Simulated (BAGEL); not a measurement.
# C2H2F2Si (SMILES C#C[SiH](F)F): HF/3-21G (density fitting with qzvpp-jkfit)

Aim: the electronic atomisation energy of C2H2F2Si at HF/3-21G (density fitting with qzvpp-jkfit), from 5 runs. 

The results are computed with BAGEL 1.2.2.

20 further runs of the same task are left out: 20 set aside as unsound or not needed.

## Step 1: The structure to begin with

C2H2F2Si: 7 atoms, total charge 0, spin state singlet. As SMILES, `C#C[SiH](F)F`. Geometry: relaxed at PBE0-D4/def2-TZVP.

Bond lengths: C1–C2 1.205 Å, C2–Si3 1.807 Å, Si3–F4 1.582 Å, Si3–F5 1.582 Å, C1–H6 1.067 Å, Si3–H7 1.469 Å. Angles: C1–C2–Si3 177.5°, C2–Si3–F4 109.1°, C2–Si3–F5 109.1°, F4–Si3–F5 107.6°, C2–C1–H6 179.6°, C2–Si3–H7 112.9°, F4–Si3–H7 109.0°, F5–Si3–H7 109.0°.

## Step 2: A single-point energy at HF/3-21G (density fitting with qzvpp-jkfit)

Input file input.json:

```json
{ "bagel": [

{
  "title": "molecule",
  "basis": "3-21g",
  "df_basis": "qzvpp-jkfit",
  "angstrom": "true",
  "geometry": [
    { "atom": "C", "xyz": [    0.018800,    0.918500,    1.732500 ] },
    { "atom": "C", "xyz": [   -0.002200,    0.352300,    0.669000 ] },
    { "atom": "Si", "xyz": [    0.043800,   -0.502700,   -0.922800 ] },
    { "atom": "F", "xyz": [   -0.825500,   -1.820800,   -0.828400 ] },
    { "atom": "F", "xyz": [   -0.609800,    0.422400,   -2.027000 ] },
    { "atom": "H", "xyz": [    0.030200,    1.420300,    2.673700 ] },
    { "atom": "H", "xyz": [    1.406000,   -0.858000,   -1.342700 ] }
  ]
},
{ "title": "hf" },
{ "title": "print", "file": "orbitals.molden", "orbitals": "true" }

]}
```

Command:

```console
$ BAGEL_NUM_THREADS=1 BAGEL input.json > input.out
```

What it wrote:

```text
* using 1 threads per process

  ===============================================================
  ===============================================================

  *** Geometry ***

  { "atom" : "C", "xyz" : [      0.035527,      1.735713,      3.273951 ] },
  { "atom" : "C", "xyz" : [     -0.004157,      0.665751,      1.264227 ] },
  { "atom" : "Si", "xyz" : [      0.082770,     -0.949965,     -1.743839 ] },
  { "atom" : "F", "xyz" : [     -1.559969,     -3.440813,     -1.565449 ] },
  { "atom" : "F", "xyz" : [     -1.152355,      0.798220,     -3.830475 ] },
  { "atom" : "H", "xyz" : [      0.057070,      2.683978,      5.052561 ] },
  { "atom" : "H", "xyz" : [      2.656955,     -1.621385,     -2.537335 ] },

  Number of auxiliary basis functions:      468

  Since a DF basis is specified, we compute 2- and 3-index integrals:
    o Being stored without compression. Storage requirement is 0.011 GB

  Number of basis functions:       53
  Number of electrons      :       46

    * METHOD: MOLECULE                             0.16

  *** RHF ***

  === Nuclear Repulsion ===
   210.9345430132

      * DIIS with orbital gradients will be used.

  === RHF iteration (3-21g) ===
      0       -561.59084529          0.02586232           0.04
      1       -561.72192212          0.01390320           0.03
      2       -561.75908758          0.00146368           0.03
      3       -561.75981946          0.00056871           0.04
      4       -561.75989317          0.00016818           0.04
      5       -561.75990013          0.00003493           0.04
      6       -561.75990064          0.00001144           0.03
      7       -561.75990072          0.00000186           0.03
      8       -561.75990072          0.00000087           0.03
      9       -561.75990072          0.00000022           0.03
     10       -561.75990072          0.00000009           0.03
     11       -561.75990072          0.00000003           0.03
     12       -561.75990072          0.00000001           0.03
    * SCF iteration converged.

    * Permanent dipole moment:
           (   -0.701159,    -0.401197,    -0.877441) a.u.

    * METHOD: HF                                   0.55

    * METHOD: PRINT                                0.01

  ===============================================================
```

Run time: 0.85 s. Hardware: 1 thread of Arm Neoverse V1, shared host.

## Step 3: The C atom

Input file calc.json:

```json
{ "bagel" : [

{
  "title" : "molecule",
  "basis" : "3-21g",
  "df_basis" : "qzvpp-jkfit",
  "angstrom" : true,
  "geometry" : [
    { "atom" : "C", "xyz" : [    0.000000,    0.000000,    0.000000 ] }
  ]
},
{ "title" : "uhf", "nopen" : 2 },
{ "title" : "print", "file" : "orbitals.molden", "orbitals" : true }

]}
```

Run the same way, it converges to -37.48108 Eh (log not shown).

## Step 4: The F atom, same level

Input file job.json:

```json
{ "bagel": [

{
  "title": "molecule",
  "basis": "3-21g",
  "df_basis": "qzvpp-jkfit",
  "angstrom": true,
  "geometry": [
    { "atom": "F", "xyz": [    0.000000,    0.000000,    0.000000 ] }
  ]
},
{ "title": "uhf", "nopen": 1 },
{ "title": "print", "file": "orbitals.molden", "orbitals": true }

]}
```

Run the same way, it converges to -98.84494 Eh (log not shown).

## Step 5: The H atom, same level

Input file job.json:

```json
{ "bagel": [

{
  "title": "molecule",
  "basis": "3-21g",
  "df_basis": "qzvpp-jkfit",
  "angstrom": true,
  "geometry": [
    { "atom": "H", "xyz": [    0.000000,    0.000000,    0.000000 ] }
  ]
},
{
  "title": "uhf",
  "nopen": 1
},
{
  "title": "print",
  "file": "orbitals.molden",
  "orbitals": true
}

]}
```

Run the same way, it converges to -0.49620 Eh (log not shown).

## Step 6: The Si atom

Input file calc.json:

```json
{ "bagel": [

{
  "title": "molecule",
  "basis": "3-21g",
  "df_basis": "qzvpp-jkfit",
  "angstrom": true,
  "geometry": [
    { "atom": "Si", "xyz": [       0.000000,       0.000000,       0.000000 ] }
  ]
},

{ "title": "uhf", "nopen": 2 },

{ "title": "print", "file": "orbitals.molden", "orbitals": true }

]}
```

Command:

```console
$ BAGEL_NUM_THREADS=1 BAGEL calc.json > calc.out
```

What it wrote:

```text
* using 1 threads per process

  ===============================================================
  ===============================================================

  *** Geometry ***

  { "atom" : "Si", "xyz" : [      0.000000,      0.000000,      0.000000 ] },

  Number of auxiliary basis functions:      128

  Since a DF basis is specified, we compute 2- and 3-index integrals:
    o Being stored without compression. Storage requirement is 0.000 GB

  Number of basis functions:       13
  Number of electrons      :       14

    * METHOD: MOLECULE                             0.02

  *** Open-shell HF ***

  === Nuclear Repulsion ===
     0.0000000000

      * DIIS with orbital gradients will be used.

  === UHF iteration (3-21g) ===
      0       -287.33483025          0.01128522           0.00
      1       -287.34347179          0.00383121           0.00
      2       -287.34424454          0.00124602           0.00
      3       -287.34438490          0.00016976           0.00
      4       -287.34439140          0.00001586           0.00
      5       -287.34439170          0.00000335           0.00
      6       -287.34439171          0.00000039           0.00
      7       -287.34439171          0.00000003           0.00
      8       -287.34439171          0.00000000           0.00
    * SCF iteration converged.

    * S^2 (UHF) is 2.0000

    * Permanent dipole moment:
           (    0.000000,     0.000000,     0.000000) a.u.

    * METHOD: UHF                                  0.03

    * METHOD: PRINT                                0.00

  ===============================================================
```

Run time: 0.18 s. Hardware: 1 thread of Arm Neoverse V1, shared host.

## Step 7: What came out

Level: HF/3-21G (density fitting with qzvpp-jkfit).

| quantity | value |
| --- | --- |
| molecule: total energy | -561.75990 Eh |
| molecule: dipole moment | 3.03 D |
| molecule: HOMO energy | -11.88 eV |
| molecule: LUMO energy | 3.49 eV |
| molecule: HOMO–LUMO gap | 15.37 eV |
| C atom: total energy | -37.48108 Eh |
| C atom: dipole moment | 0.00 D |
| C atom: ⟨S²⟩ | 2.001 |
| F atom: total energy | -98.84494 Eh |
| F atom: dipole moment | 0.00 D |
| F atom: ⟨S²⟩ | 0.750 |
| H atom: total energy | -0.49620 Eh |
| H atom: dipole moment | 0.00 D |
| H atom: ⟨S²⟩ | 0.750 |
| Si atom: total energy | -287.34439 Eh |
| Si atom: dipole moment | 0.00 D |
| Si atom: ⟨S²⟩ | 2.000 |
| electronic atomisation energy | 20.982 eV |

Taking the molecule apart into free atoms costs 20.98 eV (484 kcal/mol), before zero-point energy and without spin-orbit coupling. Hartree–Fock lacks the correlation of the bonding pairs, which as a rule makes this value much too low; in minimal bases other errors can mask that. The basis has no polarisation functions, which makes bonds too weak.
